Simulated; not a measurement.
# BPd2I3: a trial structure relaxed, part 2 of 3

Aim: relax a trial structure of BPd2I3 and see where it ends.

DFT PBE, scalar-relativistic, plane waves, PAW. Earlier steps stand in the parts before.

### 3 Coarse relaxation

Input file input.yaml:

```yaml
crystal:
  lattice:
    - [7.05063697, 0.0, 0.0]
    - [-3.52531849, 6.10603073, 0.0]
    - [0.0, 0.0, 7.88075677]
  atoms:
    - { symbol: B, position: [0.0, 0.0, 0.0] }
    - { symbol: Pd, position: [0.0, 0.0, 0.84885669] }
    - { symbol: Pd, position: [0.0, 0.0, 0.15114331] }
    - { symbol: I, position: [0.0, 0.0, 0.5] }
    - { symbol: I, position: [0.33333333, 0.66666667, 0.5] }
    - { symbol: I, position: [0.66666667, 0.33333333, 0.5] }
basis:
  ecutwfc: 420
kpoints:
  mp_grid: { grid: [3, 3, 2] }
hamiltonian:
  xc: pbe
scf:
  occupations: { method: gaussian, width: 0.1 }
  lower_state_search: "off"
output:
  forces: true
  stress: true
  eigenvalues: true
relax:
  adjacent_minimum: "off"
  f_tol: 0.04
  max_steps: 70
  cell: { stress_tol: 0.4 }
```

The run is started by

```
dft run input.yaml --threads 1 --pin off --max-ram 2560MiB --backend cpu --events-out ev --progress --plain --runs-dir out
```

What it wrote:

```text
Warning: RAYON_NUM_THREADS=1 ignored (pool sized by the plan → 1); use --threads N
Engine: dft, x86_64-unknown-linux-gnu
Pseudopotentials: kind: paw
Pseudopotential: B, paw, valence charge 3, recommended cutoff 420 eV (normal), B.paw
Pseudopotential: Pd, paw, valence charge 18, recommended cutoff 420 eV (normal), Pd.paw
Pseudopotential: I, paw, valence charge 17, recommended cutoff 420 eV (normal), I.paw
Functional definition: PBE
  parameter kappa = 0.804
  parameter beta = 0.06672455060314922
  exchange = pbe_x(kappa = kappa, mu = beta*pi^2/3)
  correlation = pbe_c(beta = beta)
Crystal: 6 atoms, lattice volume = 339.278 Å³
Basis set: ecut = 420 eV, 6633 PW (Γ), exchange–correlation on 96×96×108 points (8 copies of the dense FFT grid, shifted against one another)
Bands: 54, of which v1, the nominal top of the filled ones, is band 45 counted from 1 (44 counted from 0)
Symmetry: 24 space group operations
Space group: P6/mmm (ITA 191), of the structure as read, at distance tolerance 7.0e-5 Å
k-points: 6 of 18
Non-local potential: B, projectors of the file, l = 0: 2, l = 1: 2, l = 2: 1
Non-local potential: Pd, projectors of the file, l = 0: 2, l = 1: 2, l = 2: 2, l = 3: 1
Non-local potential: I, projectors of the file, l = 0: 2, l = 1: 2, l = 2: 2, l = 3: 2
PAW form: soft (Blöchl's): semilocal exchange-correlation on the pseudo side does not see the compensation charge
PAW one-centre angular grid: B, 110 points (default); XC on 64 Gauss nodes
PAW one-centre angular grid: Pd, 590 points (default); XC on 64 Gauss nodes
PAW one-centre angular grid: I, 590 points (default); XC on 64 Gauss nodes
Initial density: superposition of atomic densities (neutral atoms: chi_scale 0, normalization atom), corrected by the library's trained network
Initial wavefunctions: pseudopotential atomic-orbital guess
Functional: x = pbe(κ = 0.804, μ = 0.2195149727645171), c = pbe(β = 0.06672455060314922)
SCF iter   1: F=—  HF=-36616.984032 eV  |F-HF|=—  |Δ(HF+E_count)|=         —  Δρ=9.43e-2  dr2=5.44e1  ethr=1.77e-3  ⟨swp⟩=8.7  Hψ=1523  notcnv=0  defer=6
preconditioner: auto → LDOS  [insulator: Δε(μ)=0.291 eV  Ē_g=8.006 eV  σ=0.100 eV  W_gap=0.96  n_scr=58 (ndim 8)  ℏωp=13.4 eV  f_vac=0.436  D(μ)=3.33/eV (n_scr^D=20)  ε∞_Penn≈3.8  β→1.0]
SCF iter   2: F=—  HF=-36638.762251 eV  |F-HF|=—  |Δ(HF+E_count)|=    2.18e1  Δρ=1.26e-1  dr2=2.51e2  ethr=1.77e-3  ⟨swp⟩=7.7  Hψ=1316  notcnv=0  defer=14  recentre
SCF iter   3: F=—  HF=-36609.374990 eV  |F-HF|=—  |Δ(HF+E_count)|=    2.94e1  Δρ=2.68e-2  dr2=2.03e0  ethr=1.77e-3  ⟨swp⟩=6.3  Hψ=949  notcnv=0  defer=10
SCF iter   4: F=—  HF=-36609.043916 eV  |F-HF|=—  |Δ(HF+E_count)|=   3.31e-1  Δρ=1.17e-2  dr2=5.47e-1  ethr=1.77e-3  ⟨swp⟩=3.0  Hψ=690  notcnv=0  defer=14
SCF iter   5: F=—  HF=-36608.970567 eV  |F-HF|=—  |Δ(HF+E_count)|=   7.33e-2  Δρ=3.54e-3  dr2=6.18e-2  ethr=6.08e-4  ⟨swp⟩=3.0  Hψ=541  notcnv=0  defer=14
SCF iter   6: F=—  HF=-36608.961986 eV  |F-HF|=—  |Δ(HF+E_count)|=   8.58e-3  Δρ=1.96e-3  dr2=1.54e-2  ethr=6.87e-5  ⟨swp⟩=2.0  Hψ=459  notcnv=0  defer=14
SCF iter   7: F=—  HF=-36608.960622 eV  |F-HF|=—  |Δ(HF+E_count)|=   1.36e-3  Δρ=8.78e-4  dr2=6.10e-3  ethr=1.72e-5  ⟨swp⟩=2.7  Hψ=445  notcnv=0  defer=14
SCF iter   8: F=—  HF=-36608.959140 eV  |F-HF|=—  |Δ(HF+E_count)|=   1.48e-3  Δρ=2.31e-4  dr2=4.67e-4  ethr=6.78e-6  ⟨swp⟩=2.0  Hψ=435  notcnv=0  defer=14
SCF iter   9: F=—  HF=-36608.959009 eV  |F-HF|=—  |Δ(HF+E_count)|=   1.31e-4  Δρ=1.15e-4  dr2=5.24e-5  ethr=5.19e-7  ⟨swp⟩=2.3  Hψ=470  notcnv=0  defer=14
SCF iter  10: F=—  HF=-36608.959246 eV  |F-HF|=—  |Δ(HF+E_count)|=   2.36e-4  Δρ=4.61e-5  dr2=1.68e-5  ethr=5.82e-8  ⟨swp⟩=2.5  Hψ=443  notcnv=0  defer=14
SCF iter  11: F=—  HF=-36608.959240 eV  |F-HF|=—  |Δ(HF+E_count)|=   5.95e-6  Δρ=1.19e-5  dr2=5.79e-7  ethr=1.87e-8  ⟨swp⟩=2.2  Hψ=435  notcnv=0  defer=14
SCF iter  12: F=-36608.959240 eV  HF=-36608.959240 eV  |F-HF|=5.04e-9  |Δ(HF+E_count)|=   3.67e-8  Δρ=2.71e-6  dr2=1.99e-8  ethr=1.11e-10  ⟨swp⟩=17.2  Hψ=1705  notcnv=0
SCF 1 converged in 12 iterations: F = -36608.959240 eV  dr2 = 1.99e-8
relax step   1: F+E_penalty+E_count = -36608.95923981 eV  Δ(F+E_penalty+E_count) = +0.000e0 eV  max|allowed force component| = 7.250e1 eV/Å  Δτ_max = 0.0000 Å  P = +27.031 GPa  Ω = 339.278 Å³  (12 SCF iters, dr2 threshold 1.00e-7 eV, accepted)
Crystal: 6 atoms, lattice volume = 348.500 Å³
Basis set: ecut = 420 eV, 6813 PW (Γ), exchange–correlation on 96×96×108 points (8 copies of the dense FFT grid, shifted against one another)
Initial density: handed on by an earlier stage of this run
Initial wavefunctions: those handed on with the density
SCF iter   1: F=—  HF=-36630.973250 eV  |F-HF|=—  |Δ(HF+E_count)|=         —  Δρ=3.42e-2  dr2=3.16e0  ethr=3.10e-3  ⟨swp⟩=7.0  Hψ=1386  notcnv=0  defer=5
preconditioner: auto → LDOS  [metal: Δε(μ)=0.109 eV  Ē_g=8.043 eV  σ=0.100 eV  W_gap=0.49  n_scr=58 (ndim 8)  ℏωp=13.2 eV  f_vac=0.421  D(μ)=5.42/eV (n_scr^D=22)  β→1.0]
SCF iter   2: F=—  HF=-36633.095406 eV  |F-HF|=—  |Δ(HF+E_count)|=    2.12e0  Δρ=4.53e-2  dr2=1.24e1  ethr=3.10e-3  ⟨swp⟩=4.7  Hψ=875  notcnv=0  defer=18  recentre
SCF iter   3: F=—  HF=-36630.234954 eV  |F-HF|=—  |Δ(HF+E_count)|=    2.86e0  Δρ=1.38e-2  dr2=7.08e-1  ethr=3.10e-3  ⟨swp⟩=4.5  Hψ=848  notcnv=0  defer=15
SCF iter   4: F=—  HF=-36630.060908 eV  |F-HF|=—  |Δ(HF+E_count)|=   1.74e-1  Δρ=2.67e-3  dr2=1.58e-2  ethr=7.87e-4  ⟨swp⟩=3.2  Hψ=539  notcnv=0  defer=18
SCF iter   5: F=—  HF=-36630.058095 eV  |F-HF|=—  |Δ(HF+E_count)|=   2.81e-3  Δρ=4.21e-4  dr2=4.45e-4  ethr=1.76e-5  ⟨swp⟩=2.2  Hψ=578  notcnv=0  defer=18
SCF iter   6: F=—  HF=-36630.058198 eV  |F-HF|=—  |Δ(HF+E_count)|=   1.03e-4  Δρ=6.43e-5  dr2=2.02e-5  ethr=4.94e-7  ⟨swp⟩=2.0  Hψ=574  notcnv=0  defer=18
SCF iter   7: F=—  HF=-36630.058199 eV  |F-HF|=—  |Δ(HF+E_count)|=   7.43e-7  Δρ=2.19e-5  dr2=3.31e-6  ethr=2.25e-8  ⟨swp⟩=2.3  Hψ=457  notcnv=0  defer=18
SCF iter   8: F=-36630.058199 eV  HF=-36630.058199 eV  |F-HF|=2.36e-8  |Δ(HF+E_count)|=   5.09e-7  Δρ=5.92e-6  dr2=1.38e-7  ethr=6.67e-10  ⟨swp⟩=14.8  Hψ=1693  notcnv=0
SCF 2 converged in 8 iterations: F = -36630.058199 eV  dr2 = 1.38e-7
relax step   2: F+E_penalty+E_count = -36630.05819911 eV  Δ(F+E_penalty+E_count) = -2.110e1 eV  max|allowed force component| = 1.911e1 eV/Å  Δτ_max = 0.1890 Å  P = +8.470 GPa  Ω = 348.500 Å³  energy of the carried Pulay correction = -5.293e-3 eV  (8 SCF iters, dr2 threshold 6.00e-7 eV, accepted)
Crystal: 6 atoms, lattice volume = 355.027 Å³
Basis set: ecut = 420 eV, 6977 PW (Γ), exchange–correlation on 96×96×108 points (8 copies of the dense FFT grid, shifted against one another)
iter 1 solved again at ethr=5.36e-4 eV; its pass at ethr=3.10e-3 eV (dr2=4.82e-1 eV) is discarded
SCF iter   1: F=—  HF=-36633.573156 eV  |F-HF|=—  |Δ(HF+E_count)|=         —  Δρ=1.04e-2  dr2=4.88e-1  ethr=5.36e-4  ⟨swp⟩=1.8  Hψ=1874  notcnv=0
preconditioner: auto → LDOS  [insulator: Δε(μ)=0.146 eV  Ē_g=7.757 eV  σ=0.100 eV  W_gap=0.55  n_scr=58 (ndim 8)  ℏωp=13.1 eV  f_vac=0.423  D(μ)=4.42/eV (n_scr^D=22)  ε∞_Penn≈3.8  β→1.0]
SCF iter   2: F=—  HF=-36634.103159 eV  |F-HF|=—  |Δ(HF+E_count)|=   5.30e-1  Δρ=2.08e-2  dr2=2.99e0  ethr=5.36e-4  ⟨swp⟩=5.2  Hψ=983  notcnv=0  defer=4  recentre
SCF iter   3: F=—  HF=-36633.466727 eV  |F-HF|=—  |Δ(HF+E_count)|=   6.36e-1  Δρ=4.48e-3  dr2=8.95e-2  ethr=5.36e-4  ⟨swp⟩=4.2  Hψ=840  notcnv=0  defer=18
SCF iter   4: F=—  HF=-36633.446970 eV  |F-HF|=—  |Δ(HF+E_count)|=   1.98e-2  Δρ=1.05e-3  dr2=2.25e-3  ethr=9.95e-5  ⟨swp⟩=2.0  Hψ=487  notcnv=0  defer=18
SCF iter   5: F=—  HF=-36633.446595 eV  |F-HF|=—  |Δ(HF+E_count)|=   3.74e-4  Δρ=1.22e-4  dr2=6.99e-5  ethr=2.50e-6  ⟨swp⟩=2.0  Hψ=518  notcnv=0  defer=18
SCF iter   6: F=—  HF=-36633.446811 eV  |F-HF|=—  |Δ(HF+E_count)|=   2.16e-4  Δρ=2.60e-5  dr2=3.42e-6  ethr=7.77e-8  ⟨swp⟩=2.0  Hψ=417  notcnv=0  defer=18
SCF iter   7: F=-36633.446812 eV  HF=-36633.446812 eV  |F-HF|=4.88e-8  |Δ(HF+E_count)|=   1.28e-6  Δρ=9.56e-6  dr2=4.42e-7  ethr=6.67e-10  ⟨swp⟩=14.5  Hψ=1644  notcnv=0
SCF 3 converged in 7 iterations: F = -36633.446812 eV  dr2 = 4.42e-7
relax step   3: F+E_penalty+E_count = -36633.44681201 eV  Δ(F+E_penalty+E_count) = -3.389e0 eV  max|allowed force component| = 1.006e1 eV/Å  Δτ_max = 0.0403 Å  P = +4.078 GPa  Ω = 355.027 Å³  energy of the carried Pulay correction = -8.955e-3 eV  (7 SCF iters, dr2 threshold 6.00e-7 eV, accepted)
[... 12 lines left out ...]
relax step   4: F+E_penalty+E_count = -36635.35349570 eV  Δ(F+E_penalty+E_count) = -1.907e0 eV  max|allowed force component| = 3.363e0 eV/Å  Δτ_max = 0.0755 Å  P = +1.067 GPa  Ω = 342.435 Å³  energy of the carried Pulay correction = -1.828e-3 eV  (7 SCF iters, dr2 threshold 6.00e-7 eV, accepted)
[... 12 lines left out ...]
relax step   5: F+E_penalty+E_count = -36635.79085846 eV  Δ(F+E_penalty+E_count) = -4.374e-1 eV  max|allowed force component| = 1.007e0 eV/Å  Δτ_max = 0.0456 Å  P = +0.240 GPa  Ω = 318.610 Å³  energy of the carried Pulay correction = +1.240e-2 eV  (7 SCF iters, dr2 threshold 6.00e-7 eV, accepted)
[... 11 lines left out ...]
relax step   6: F+E_penalty+E_count = -36635.83499045 eV  Δ(F+E_penalty+E_count) = -4.413e-2 eV  max|allowed force component| = 1.229e-1 eV/Å  Δτ_max = 0.0369 Å  P = -0.203 GPa  Ω = 315.405 Å³  energy of the carried Pulay correction = +1.440e-2 eV  (6 SCF iters, dr2 threshold 6.00e-7 eV, accepted)
[... 10 lines left out ...]
relax step   7: F+E_penalty+E_count = -36635.83964306 eV  Δ(F+E_penalty+E_count) = -4.653e-3 eV  max|allowed force component| = 1.159e-2 eV/Å  Δτ_max = 0.0023 Å  P = -0.031 GPa  Ω = 311.808 Å³  energy of the carried Pulay correction = +1.666e-2 eV  (6 SCF iters, dr2 threshold 6.00e-7 eV, accepted)
Basis set: ecut = 420 eV, 6139 PW (Γ), exchange–correlation on 90×90×128 points (8 copies of the dense FFT grid, shifted against one another)
Initial wavefunctions: pseudopotential atomic-orbital guess (no wavefunctions were taken with the density)
iter 1 solved again at ethr=4.47e-7 eV; its pass at ethr=3.10e-3 eV (dr2=4.02e-4 eV) is discarded
SCF iter   1: F=—  HF=-36635.828066 eV  |F-HF|=—  |Δ(HF+E_count)|=         —  Δρ=8.37e-4  dr2=4.03e-4  ethr=4.47e-7  ⟨swp⟩=3.2  Hψ=2227  notcnv=0
preconditioner: auto → LDOS  [insulator: Δε(μ)=0.210 eV  Ē_g=7.159 eV  σ=0.100 eV  W_gap=0.55  n_scr=54 (ndim 8)  ℏωp=13.9 eV  f_vac=0.394  D(μ)=3.13/eV (n_scr^D=20)  ε∞_Penn≈4.8  β→1.0]
SCF iter   2: F=—  HF=-36635.851426 eV  |F-HF|=—  |Δ(HF+E_count)|=   2.34e-2  Δρ=2.10e-4  dr2=5.84e-4  ethr=4.47e-7  ⟨swp⟩=3.2  Hψ=585  notcnv=0
SCF iter   3: F=—  HF=-36635.850496 eV  |F-HF|=—  |Δ(HF+E_count)|=   9.30e-4  Δρ=2.23e-4  dr2=2.28e-4  ethr=4.47e-7  ⟨swp⟩=2.0  Hψ=475  notcnv=0
SCF iter   4: F=—  HF=-36635.849958 eV  |F-HF|=—  |Δ(HF+E_count)|=   5.38e-4  Δρ=1.35e-4  dr2=4.74e-5  ethr=2.53e-7  ⟨swp⟩=2.0  Hψ=422  notcnv=0
SCF iter   5: F=—  HF=-36635.851281 eV  |F-HF|=—  |Δ(HF+E_count)|=   1.32e-3  Δρ=3.82e-5  dr2=1.85e-5  ethr=5.26e-8  ⟨swp⟩=2.5  Hψ=501  notcnv=0
SCF iter   6: F=—  HF=-36635.851285 eV  |F-HF|=—  |Δ(HF+E_count)|=   3.15e-6  Δρ=1.60e-5  dr2=5.08e-6  ethr=2.06e-8  ⟨swp⟩=1.7  Hψ=328  notcnv=0
SCF iter   7: F=—  HF=-36635.851279 eV  |F-HF|=—  |Δ(HF+E_count)|=   5.28e-6  Δρ=7.36e-6  dr2=8.19e-7  ethr=5.65e-9  ⟨swp⟩=1.5  Hψ=334  notcnv=0
SCF iter   8: F=-36635.851279 eV  HF=-36635.851279 eV  |F-HF|=1.59e-9  |Δ(HF+E_count)|=   1.62e-7  Δρ=5.89e-7  dr2=3.31e-9  ethr=4.27e-12  ⟨swp⟩=7.5  Hψ=1678  notcnv=0
SCF 8 converged in 8 iterations: F = -36635.851279 eV  dr2 = 3.31e-9
relax step   8: F+E_penalty+E_count = -36635.85127907 eV  Δ(F+E_penalty+E_count) = -1.164e-2 eV  max|allowed force component| = 3.515e-3 eV/Å  Δτ_max = 0.0000 Å  P = -0.020 GPa  Ω = 311.808 Å³  stress off target by 1.27e-1 GPa  SCF on the basis re-selected at this cell (its energy is not comparable with the rows above)  (8 SCF iters)
basis re-selected at this cell: Δ(F+E_penalty+E_count) = -1.164e-2 eV, ΔP = +0.011 GPa vs the last step (what re-selecting the basis moved, of the pressure what is left beyond the Pulay correction that the steps carried, after the strain that the cell walked since its last selection, with what the two solves' SCF thresholds leave and, on support functions, any second-order correction that the steps lacked; it is no measure of the basis error at this ecutwfc). The dense FFT grid was sized anew with the basis: this SCF ran on 45×45×64 points, the steps before it on 48×48×54, so part of this shift can come from that change (see relax.cell in the input reference). This SCF's stress stands 1.27e-1 GPa from its target on what of the cell is left free (relax.cell.stress_tol is 4.00e-1 GPa) and its largest allowed force component is 3.52e-3 eV/Å (relax.f_tol is 4.00e-2 eV/Å): within both
SCF converged after 8 iterations
Free energy (F): -36635.851279 eV
Harris-Foulkes:  -36635.851279 eV  (|F-HF|=1.59e-9)
Internal energy: -36635.835855 eV  (E = F + TS)
E sigma→0 (E₀):  -36635.843567 eV
Entropy (-TS):   -0.015424 eV (-2.571 meV/atom)
Fermi energy:    2.016251 eV
--- Per-component energies (eV) ---
  E_band       = -2267.075711
  E_kinetic    = 1636.865346
  E_local      = -17426.716852  (includes V_loc(G=0)·N_el)
  E_nonlocal   = 178.631703
  E_hartree    = 8045.405933
  E_xc         = -744.950590
  E_vxc        = -834.684280  (∫ρ·V_xc dr)
  E_paw        = -22028.703447  (= ΣΔE_a)
  E_vpaw       = -1911.989117  (= ΣTr[D̂ρ^β])
  E_aug_tail   = 0.000363  (compensation charges beyond the density's cutoff)
  E_ewald      = -6296.368312
  E_smearing   = -0.015424  (= −TS)
  E_closure    = 0.000000  (closes the sum)
  Σ components = -36635.851279   (vs F -36635.851279, Δ=0.00e0)
--- Forces (eV/Å), atoms counted from 1 ---
  atom   1  B      0.00000000    -0.00000000     0.00000000
  atom   2  Pd    -0.00000000     0.00000000    -0.00351507
  atom   3  Pd     0.00000000    -0.00000000     0.00351507
  atom   4  I      0.00000000     0.00000000     0.00000000
  atom   5  I      0.00000000     0.00000000    -0.00000000
  atom   6  I     -0.00000000    -0.00000000     0.00000000
  max |Σ_I F_I| component: 2.89e-19 eV/Å
--- Stress (GPa, compression-positive) ---
       -0.094462      -0.000000      -0.000000
       -0.000000      -0.094462       0.000000
       -0.000000       0.000000       0.127449
  P = ⅓ Tr σ = -0.0205 GPa (-0.205 kbar)
--- Band table (eV; the first three rows and the last of 6) ---
  k-point 0: bands = ["-82.0884", "-82.0881", "-48.4391", "-48.4353", "-47.6059", "-47.6059", "-47.6052", "-47.6052", "-43.2299", "-43.2036", "-43.2036", "-43.1599", "-43.1599", "-42.5628", "-42.5628", "-42.5606", "-42.5606", "-42.4249", "-42.4249", "-42.4240", "-42.4240", "-42.3787", "-42.3765", "-11.0930", "-9.7861", "-9.2786", "-4.7632", "-3.5908", "-1.8537", "-1.8537", "-0.8576", "-0.8139", "-0.8139", "-0.7260", "-0.7260", "-0.5680", "-0.5680", "0.1793", "0.1793", "0.1866", "0.1866", "0.2885", "0.5779", "1.1508", "2.5698", "2.7212", "2.7212", "4.3313", "4.3313", "4.9299", "6.8149", "6.8149", "7.4965", "8.7371"]
  k-point 1: bands = ["-82.0884", "-82.0881", "-48.4400", "-48.4344", "-47.6059", "-47.6059", "-47.6052", "-47.6052", "-43.2299", "-43.2036", "-43.2036", "-43.1599", "-43.1599", "-42.5628", "-42.5628", "-42.5606", "-42.5606", "-42.4249", "-42.4249", "-42.4240", "-42.4240", "-42.3787", "-42.3765", "-11.0910", "-9.7847", "-9.2786", "-5.0925", "-2.4946", "-1.6979", "-1.5276", "-1.5276", "-1.5235", "-1.5235", "-0.7246", "-0.7246", "-0.1617", "-0.1120", "-0.1120", "0.1447", "0.1447", "0.2199", "0.2199", "0.9895", "1.1500", "2.0897", "2.7868", "2.7868", "3.9093", "3.9093", "6.7900", "7.0595", "8.1803", "8.1803", "8.3458"]
  k-point 2: bands = ["-82.0884", "-82.0881", "-48.4391", "-48.4353", "-47.6059", "-47.6059", "-47.6052", "-47.6052", "-43.2299", "-43.2036", "-43.2036", "-43.1599", "-43.1599", "-42.5632", "-42.5627", "-42.5607", "-42.5601", "-42.4249", "-42.4247", "-42.4242", "-42.4240", "-42.3782", "-42.3770", "-10.9114", "-9.8914", "-9.4834", "-4.7606", "-3.5795", "-2.1178", "-1.7859", "-1.2877", "-0.8803", "-0.6720", "-0.5691", "-0.5591", "0.1344", "0.1399", "0.1605", "0.1950", "0.3022", "0.4410", "0.6956", "0.8680", "0.9346", "1.2171", "2.1939", "2.5926", "3.9649", "4.2588", "5.2604", "6.3710", "6.6206", "7.4404", "8.1099"]
  k-point 5: bands = ["-82.0884", "-82.0881", "-48.4399", "-48.4344", "-47.6059", "-47.6059", "-47.6052", "-47.6052", "-43.2299", "-43.2036", "-43.2036", "-43.1599", "-43.1599", "-42.5637", "-42.5617", "-42.5617", "-42.5597", "-42.4249", "-42.4245", "-42.4245", "-42.4240", "-42.3776", "-42.3776", "-10.8011", "-9.7780", "-9.7780", "-5.0833", "-2.5144", "-1.5809", "-1.5389", "-1.5389", "-1.4613", "-1.4613", "-0.7757", "-0.1954", "-0.1954", "0.1142", "0.1142", "0.1941", "0.1941", "0.5293", "0.5534", "0.5534", "1.8144", "1.8144", "2.0243", "2.3156", "3.7625", "3.7625", "6.7787", "6.7787", "7.2309", "7.8793", "7.8793"]
--- Relaxed structure (7 steps of the walk, 7 accepted, 1 SCFs on fresh bases) ---
  F+E_penalty+E_count = -36635.85127907 eV   max|allowed force component| = 3.515e-3 eV/Å   (the final SCF, on the basis selected at the relaxed cell)
  cell:  # Å, volume = 311.8080 Å³
    - [6.29351741002344, 2.576762913557916e-9, -3.7381063004343575e-32]
    - [-3.146758707243262, 5.450345954951563, 5.173700755886529e-33]
    - [-5.106712315010954e-32, -1.7445515792047368e-32, 9.090121906942061]
  atoms:
    - { symbol: B, position: [2.517457430946962e-33, 2.3721790302044387e-34, 3.5775085168208664e-34] }
    - { symbol: Pd, position: [5.365217142823451e-33, -4.409230322465676e-34, 0.8000017471953627] }
    - { symbol: Pd, position: [-1.2697670891244468e-33, -1.1138070565659154e-33, 0.19999825280463732] }
    - { symbol: I, position: [-1.6312101924754312e-34, 9.790988297845648e-35, 0.5] }
    - { symbol: I, position: [0.33333333333333326, 0.6666666666666666, 0.5] }
    - { symbol: I, position: [0.6666666666666666, 0.33333333333333337, 0.5] }
```

Wall time 37 s (1 thread of Intel Xeon 6975P-C (Granite Rapids), shared host); peak memory 0.59 GiB.

The steps of the relaxation:

| step | E - E(step 1) (eV/cell) | largest force component (eV/Å) | pressure (GPa) | volume (Å³) |
| --- | --- | --- | --- | --- |
| 1 | 0.0000 | 72.4987 | 27.03 | 339.28 |
| 2 | -21.0990 | 19.1126 | 8.47 | 348.50 |
| 3 | -24.4876 | 10.0641 | 4.08 | 355.03 |
| 4 | -26.3943 | 3.3632 | 1.07 | 342.44 |
| 5 | -26.8316 | 1.0072 | 0.24 | 318.61 |
| 6 | -26.8758 | 0.1229 | -0.20 | 315.40 |
| 7 | -26.8804 | 0.0116 | -0.03 | 311.81 |
| 8 | -26.8920 | 0.0035 | -0.02 | 311.81 |

Step 1 is the start. Step 8 repeats the geometry before it on a plane-wave basis chosen anew for that cell, so its energy need not be comparable with the rows above.

|  | before | after | change |
| --- | --- | --- | --- |
| a (Å) | 7.051 | 6.294 | -10.7 % |
| b (Å) | 7.051 | 6.294 | -10.7 % |
| c (Å) | 7.881 | 9.090 | +15.3 % |
| volume (Å³/atom) | 56.55 | 51.97 | -8.1 % |
| shortest distance (Å) | 1.191 | 1.818 | +52.6 % |
| space group (0.01 Å) | P6/mmm | P6/mmm | same |

Forces and stress were held to the start's 24 operations: a distortion of lower symmetry was not tested.

[end of part 2 of 3]
